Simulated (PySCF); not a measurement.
# Rb: changing the method

Starting from one script, swap the method and compare what comes out for Rb.

The runs use PySCF 2.14.0; method and basis as typed in the scripts.

5 further runs of the same task are left out: 2 for a known fault of the program, 3 that didn't finish.

## Step 1: The atom

Rb: 1 atom, charge 0, spin multiplicity 2.

## Step 2: The run that the others are compared with

input.py

```python
from pyscf import gto, scf, cc

mol = gto.M(
    atom='Rb 0 0 0',
    basis='jorge-dzp-dkh',
    charge=0,
    spin=1,
    verbose=4,
)
mf = scf.ROHF(mol)
mf = mf.sfx2c1e()
mf.kernel()
mycc = cc.CCSD(mf, frozen=9)
mycc.kernel()
e = mycc.ipccsd(nroots=6)[0]
print('roots (eV) =', (e*27.211386).round(3))
mf.dip_moment()
print('orbital energies (hartree):', mf.mo_energy[..., max(0, mol.nelec[1]-3):mol.nelec[0]+3].round(4))
```

Started as:

```bash
python input.py
```

The log of the run (excerpt; [...] marks lines left out):

```text
[lines on the frontier levels of each cycle are left out]
PySCF version 2.14.0

[INPUT] verbose = 4
[INPUT] num. atoms = 1
[INPUT] num. electrons = 37
[INPUT] charge = 0
[INPUT] spin (= nelec alpha-beta = 2S) = 1
[INPUT] symmetry False subgroup None
[INPUT] Mole.unit = angstrom
[INPUT] Symbol           X                Y                Z      unit          X                Y                Z       unit  Magmom
[INPUT]  1 Rb     0.000000000000   0.000000000000   0.000000000000 AA    0.000000000000   0.000000000000   0.000000000000 Bohr   0.0

nuclear repulsion = 0
number of shells = 16
number of NR pGTOs = 94
number of NR cGTOs = 36
basis = jorge-dzp-dkh
ecp = {}

******** <class 'pyscf.x2c.sfx2c1e.sfX2C1eROHF'> ********
method = sfX2C1eROHF
initial guess = minao
damping factor = 0
level_shift factor = 0
DIIS = <class 'pyscf.scf.diis.CDIIS'>
diis_start_cycle = 1
diis_space = 8
diis_damp = 0
SCF conv_tol = 1e-09
SCF conv_tol_grad = None
SCF max_cycles = 50
direct_scf = True
direct_scf_tol = 1e-13
num. doubly occ = 18  num. singly occ = 1

******** <class 'pyscf.x2c.sfx2c1e.SpinFreeX2CHelper'> ********
approx = 1e
xuncontract = 1
Set gradient conv threshold to 3.16228e-05
init E= -2978.75205135195
cycle= 1 E= -2978.86527683795  delta_E= -0.113  |g|= 0.0368  |ddm|= 0.804
cycle= 2 E= -2978.86616586801  delta_E= -0.000889  |g|= 0.00464  |ddm|= 0.343
cycle= 3 E= -2978.86625606444  delta_E= -9.02e-05  |g|= 0.00145  |ddm|= 0.108
cycle= 4 E= -2978.86626548062  delta_E= -9.42e-06  |g|= 0.000316  |ddm|= 0.04
cycle= 5 E= -2978.8662657908  delta_E= -3.1e-07  |g|= 1.95e-05  |ddm|= 0.00904
cycle= 6 E= -2978.8662657925  delta_E= -1.69e-09  |g|= 6.46e-07  |ddm|= 0.000666
cycle= 7 E= -2978.8662657925  delta_E= -1.82e-12  |g|= 7.31e-08  |ddm|= 1.15e-05
Extra cycle  E= -2978.8662657925  delta_E= 1.36e-12  |g|= 1.42e-08  |ddm|= 5.32e-07
converged SCF energy = -2978.8662657925

WARN: RCCSD method does not support ROHF method. ROHF object is converted to UHF object and UCCSD method is called.

******** <class 'pyscf.cc.uccsd.UCCSD'> ********
CC2 = 0
CCSD nocc = (np.int64(10), np.int64(9)), nmo = (27, 27)
frozen orbitals 9
max_cycle = 50
direct = 0
conv_tol = 1e-07
conv_tol_normt = 1e-06
diis_space = 6
diis_start_cycle = 0
diis_start_energy_diff = 1e+09
Init t2, MP2 energy = -0.0825991597206682
Init E_corr(UCCSD) = -0.0826666685327937
cycle = 1  E_corr(UCCSD) = -0.0884648514635472  dE = -0.00579818293  norm(t1,t2) = 0.0193475
cycle = 2  E_corr(UCCSD) = -0.0891222716119327  dE = -0.000657420148  norm(t1,t2) = 0.00626247
cycle = 3  E_corr(UCCSD) = -0.0893362977604108  dE = -0.000214026148  norm(t1,t2) = 0.0027929
cycle = 4  E_corr(UCCSD) = -0.0893086927082552  dE = 2.76050522e-05  norm(t1,t2) = 0.000491317
cycle = 5  E_corr(UCCSD) = -0.0893052371030146  dE = 3.45560524e-06  norm(t1,t2) = 7.58502e-05
cycle = 6  E_corr(UCCSD) = -0.0893056595578061  dE = -4.22454791e-07  norm(t1,t2) = 7.93619e-06
cycle = 7  E_corr(UCCSD) = -0.0893056416310683  dE = 1.79267378e-08  norm(t1,t2) = 1.26851e-06
cycle = 8  E_corr(UCCSD) = -0.0893056319226082  dE = 9.70846012e-09  norm(t1,t2) = 3.18864e-07
UCCSD converged
E(UCCSD) = -2978.955571424419  E_corr = -0.08930563192260821

******** <class 'pyscf.cc.eom_uccsd.EOMIP'> ********
max_space = 20
max_cycle = 50
conv_tol = 1e-07
partition = None
EOM-CCSD root 0 E = 0.1434638307319602  qpwt = 0.99938  conv = True
EOM-CCSD root 1 E = 0.7829044546259259  qpwt = 0.888404  conv = True
EOM-CCSD root 2 E = 0.7829044562631111  qpwt = 0.888404  conv = True
EOM-CCSD root 3 E = 0.7829044591989521  qpwt = 0.888404  conv = True
EOM-CCSD root 4 E = 0.7869265659235286  qpwt = 0.862473  conv = True
EOM-CCSD root 5 E = 0.7869265660635847  qpwt = 0.862473  conv = True
roots (eV) = [ 3.904 21.304 21.304 21.304 21.413 21.413]
Dipole moment(X, Y, Z, Debye):  0.00000, -0.00000, -0.00000
orbital energies (hartree): [-0.8081 -0.8081 -0.8081 -0.0582  0.0185  0.0185  0.0185]
```

Wall time 2.5 s (1 thread, shared host).

In short: E(SCF) = -2978.866266 Eh, 7 cycles, E(CCSD) − E(SCF) = -0.08931 Eh, ionisation roots 3.904, 21.304, 21.304, 21.304, 21.413 eV.

## Step 3: Number of roots 2

Variant 1 changes number of roots: 6 → 2.

Changes to input.py since step 2:

```diff
@@ -14,3 +14,3 @@
 mycc.kernel()
-e = mycc.ipccsd(nroots=6)[0]
+e = mycc.ipccsd(nroots=2)[0]
 print('roots (eV) =', (e*27.211386).round(3))
```

Started as:

```bash
python input.py
```

The log of the run (excerpt; [...] marks lines left out):

```text
[lines on the frontier levels of each cycle are left out]
[... 39 set-up lines left out, the same as in an earlier log ...]
init E= -2978.75205135195
cycle= 1 E= -2978.86527683795  delta_E= -0.113  |g|= 0.0368  |ddm|= 0.804
cycle= 2 E= -2978.86616586801  delta_E= -0.000889  |g|= 0.00464  |ddm|= 0.343
cycle= 3 E= -2978.86625606444  delta_E= -9.02e-05  |g|= 0.00145  |ddm|= 0.108
cycle= 4 E= -2978.86626548062  delta_E= -9.42e-06  |g|= 0.000316  |ddm|= 0.04
cycle= 5 E= -2978.8662657908  delta_E= -3.1e-07  |g|= 1.95e-05  |ddm|= 0.00904
cycle= 6 E= -2978.8662657925  delta_E= -1.69e-09  |g|= 6.46e-07  |ddm|= 0.000666
cycle= 7 E= -2978.8662657925  delta_E= -1.82e-12  |g|= 7.31e-08  |ddm|= 1.15e-05
Extra cycle  E= -2978.8662657925  delta_E= 1.36e-12  |g|= 1.42e-08  |ddm|= 5.32e-07
converged SCF energy = -2978.8662657925

WARN: RCCSD method does not support ROHF method. ROHF object is converted to UHF object and UCCSD method is called.

******** <class 'pyscf.cc.uccsd.UCCSD'> ********
CC2 = 0
CCSD nocc = (np.int64(10), np.int64(9)), nmo = (27, 27)
frozen orbitals 9
max_cycle = 50
direct = 0
conv_tol = 1e-07
conv_tol_normt = 1e-06
diis_space = 6
diis_start_cycle = 0
diis_start_energy_diff = 1e+09
Init t2, MP2 energy = -0.0825991597206682
Init E_corr(UCCSD) = -0.0826666685327937
cycle = 1  E_corr(UCCSD) = -0.0884648514635472  dE = -0.00579818293  norm(t1,t2) = 0.0193475
cycle = 2  E_corr(UCCSD) = -0.0891222716119327  dE = -0.000657420148  norm(t1,t2) = 0.00626247
cycle = 3  E_corr(UCCSD) = -0.0893362977604108  dE = -0.000214026148  norm(t1,t2) = 0.0027929
cycle = 4  E_corr(UCCSD) = -0.0893086927082552  dE = 2.76050522e-05  norm(t1,t2) = 0.000491317
cycle = 5  E_corr(UCCSD) = -0.0893052371030146  dE = 3.45560524e-06  norm(t1,t2) = 7.58502e-05
cycle = 6  E_corr(UCCSD) = -0.0893056595578061  dE = -4.22454791e-07  norm(t1,t2) = 7.93619e-06
cycle = 7  E_corr(UCCSD) = -0.0893056416310683  dE = 1.79267378e-08  norm(t1,t2) = 1.26851e-06
cycle = 8  E_corr(UCCSD) = -0.0893056319226082  dE = 9.70846012e-09  norm(t1,t2) = 3.18864e-07
UCCSD converged
E(UCCSD) = -2978.955571424419  E_corr = -0.08930563192260821

******** <class 'pyscf.cc.eom_uccsd.EOMIP'> ********
max_space = 20
max_cycle = 50
conv_tol = 1e-07
partition = None
EOM-CCSD root 0 E = 0.1434638307319638  qpwt = 0.99938  conv = True
EOM-CCSD root 1 E = 0.7829044562710337  qpwt = 0.888404  conv = True
roots (eV) = [ 3.904 21.304]
Dipole moment(X, Y, Z, Debye):  0.00000, -0.00000, -0.00000
orbital energies (hartree): [-0.8081 -0.8081 -0.8081 -0.0582  0.0185  0.0185  0.0185]
```

Run time: 2.5 s. Hardware: 1 thread, shared host.

Outcome: E(SCF) = -2978.866266 Eh (no change), 7 cycles, E(CCSD) − E(SCF) = -0.08931 Eh, ionisation roots 3.904, 21.304 eV.

## Step 4: RHF

Variant 2 changes SCF type: ROHF → RHF.

Changes to input.py since step 2:

```diff
@@ -9,3 +9,3 @@
 )
-mf = scf.ROHF(mol)
+mf = scf.RHF(mol)
 mf = mf.sfx2c1e()
```

Started as:

```bash
python input.py
```

The log of the run:

```text
[... 39 set-up lines left out, the same as in an earlier log ...]
init E= -2978.75205135195
  HOMO = -0.0594716664681969  LUMO = 0.0184758296670344  gap/eV = 2.12106
cycle= 1 E= -2978.86527683795  delta_E= -0.113  |g|= 0.0368  |ddm|= 0.804
  HOMO = -0.06369140754849  LUMO = 0.0163484945029905  gap/eV = 2.17800
cycle= 2 E= -2978.86616586801  delta_E= -0.000889  |g|= 0.00464  |ddm|= 0.343
  HOMO = -0.0599120603099654  LUMO = 0.0178800899044774  gap/eV = 2.11683
cycle= 3 E= -2978.86625606444  delta_E= -9.02e-05  |g|= 0.00145  |ddm|= 0.108
  HOMO = -0.0584887189899637  LUMO = 0.0184178079689267  gap/eV = 2.09273
cycle= 4 E= -2978.86626548062  delta_E= -9.42e-06  |g|= 0.000316  |ddm|= 0.04
  HOMO = -0.0581653625140901  LUMO = 0.01853693222338  gap/eV = 2.08718
cycle= 5 E= -2978.8662657908  delta_E= -3.1e-07  |g|= 1.95e-05  |ddm|= 0.00904
  HOMO = -0.0581916031613958  LUMO = 0.018527477362035  gap/eV = 2.08763
cycle= 6 E= -2978.8662657925  delta_E= -1.69e-09  |g|= 6.46e-07  |ddm|= 0.000666
  HOMO = -0.0581921895160491  LUMO = 0.0185274450183411  gap/eV = 2.08765
cycle= 7 E= -2978.8662657925  delta_E= -1.82e-12  |g|= 7.31e-08  |ddm|= 1.15e-05
  HOMO = -0.0581920920055063  LUMO = 0.0185274668262625  gap/eV = 2.08765
Extra cycle  E= -2978.8662657925  delta_E= 1.36e-12  |g|= 1.42e-08  |ddm|= 5.32e-07
converged SCF energy = -2978.8662657925

WARN: RCCSD method does not support ROHF method. ROHF object is converted to UHF object and UCCSD method is called.

******** <class 'pyscf.cc.uccsd.UCCSD'> ********
CC2 = 0
CCSD nocc = (np.int64(10), np.int64(9)), nmo = (27, 27)
frozen orbitals 9
max_cycle = 50
direct = 0
conv_tol = 1e-07
conv_tol_normt = 1e-06
diis_space = 6
diis_start_cycle = 0
diis_start_energy_diff = 1e+09
Init t2, MP2 energy = -0.0825991597206682
Init E_corr(UCCSD) = -0.0826666685327937
cycle = 1  E_corr(UCCSD) = -0.0884648514635472  dE = -0.00579818293  norm(t1,t2) = 0.0193475
cycle = 2  E_corr(UCCSD) = -0.0891222716119327  dE = -0.000657420148  norm(t1,t2) = 0.00626247
cycle = 3  E_corr(UCCSD) = -0.0893362977604108  dE = -0.000214026148  norm(t1,t2) = 0.0027929
cycle = 4  E_corr(UCCSD) = -0.0893086927082552  dE = 2.76050522e-05  norm(t1,t2) = 0.000491317
cycle = 5  E_corr(UCCSD) = -0.0893052371030146  dE = 3.45560524e-06  norm(t1,t2) = 7.58502e-05
cycle = 6  E_corr(UCCSD) = -0.0893056595578061  dE = -4.22454791e-07  norm(t1,t2) = 7.93619e-06
cycle = 7  E_corr(UCCSD) = -0.0893056416310683  dE = 1.79267378e-08  norm(t1,t2) = 1.26851e-06
cycle = 8  E_corr(UCCSD) = -0.0893056319226082  dE = 9.70846012e-09  norm(t1,t2) = 3.18864e-07
UCCSD converged
E(UCCSD) = -2978.955571424419  E_corr = -0.08930563192260821

******** <class 'pyscf.cc.eom_uccsd.EOMIP'> ********
max_space = 20
max_cycle = 50
conv_tol = 1e-07
partition = None
EOM-CCSD root 0 E = 0.1434638307319602  qpwt = 0.99938  conv = True
EOM-CCSD root 1 E = 0.7829044546259259  qpwt = 0.888404  conv = True
EOM-CCSD root 2 E = 0.7829044562631111  qpwt = 0.888404  conv = True
EOM-CCSD root 3 E = 0.7829044591989521  qpwt = 0.888404  conv = True
EOM-CCSD root 4 E = 0.7869265659235286  qpwt = 0.862473  conv = True
EOM-CCSD root 5 E = 0.7869265660635847  qpwt = 0.862473  conv = True
roots (eV) = [ 3.904 21.304 21.304 21.304 21.413 21.413]
Dipole moment(X, Y, Z, Debye):  0.00000, -0.00000, -0.00000
orbital energies (hartree): [-0.8081 -0.8081 -0.8081 -0.0582  0.0185  0.0185  0.0185]
```

Wall time 2.5 s (1 thread, shared host).

Result: E(SCF) = -2978.866266 Eh (no change), 7 cycles, E(CCSD) − E(SCF) = -0.08931 Eh, ionisation roots 3.904, 21.304, 21.304, 21.304, 21.413 eV.

For an open shell PySCF turns the restricted class into the restricted open-shell one, so both scripts run the same method.

(Part 1 of 2 ends here.)
